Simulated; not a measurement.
# Re: the cost of one run

Program: an electronic-structure code. Level of theory: DFT r2SCAN, scalar-relativistic, plane waves, PAW. These are calculated values, not measurements.

### 1 The structure to begin with

The structure is trigonal, space group R-3m (No. 166). The conventional cell has a = 2.943 Å, b = 2.943 Å, c = 5.700 Å, α = 90.00°, β = 90.00°, γ = 120.00°. Re (site symmetry -3m) has 6 Re at 2.55 Å as nearest neighbours.

Structure file:

```
Re
1.0
     1.47139    0.84951    1.90005
    -1.47139    0.84951    1.90005
     0.00000   -1.69901    1.90005
Re
1
Cartesian
  0.0000 0.0000 0.0000
```

This is candidate A: alpha-mercury type (R-3m, No. 166).

(A quick probe on a coarse mesh, which set the mesh and smearing, is not shown.)

### 3 Rough relaxation on the coarse mesh (candidate A)

File input.yaml:

```yaml
crystal:
  lattice:
    - [1.4713886293, 0.8495066212, 1.9000470131]
    - [-1.4713886293, 0.8495066212, 1.9000470131]
    - [0.0, -1.6990132424, 1.9000470131]
  atoms:
    - { symbol: Re, position: [0.0, 0.0, 0.0] }
basis:
  ecutwfc: 500
kpoints:
  mp_grid: { grid: [9, 9, 9] }
hamiltonian:
  xc: r2scan
scf:
  occupations: { method: gaussian, width: 0.1 }
  lower_state_search: "off"
output:
  forces: true
  stress: true
  eigenvalues: true
relax:
  adjacent_minimum: "off"
  f_tol: 0.04
  max_steps: 70
  cell: { stress_tol: 0.4 }
```

What time and memory should one allow on 1 thread of an Arm CPU, shared host?

About 24 s, with a peak of 0.34 GiB.
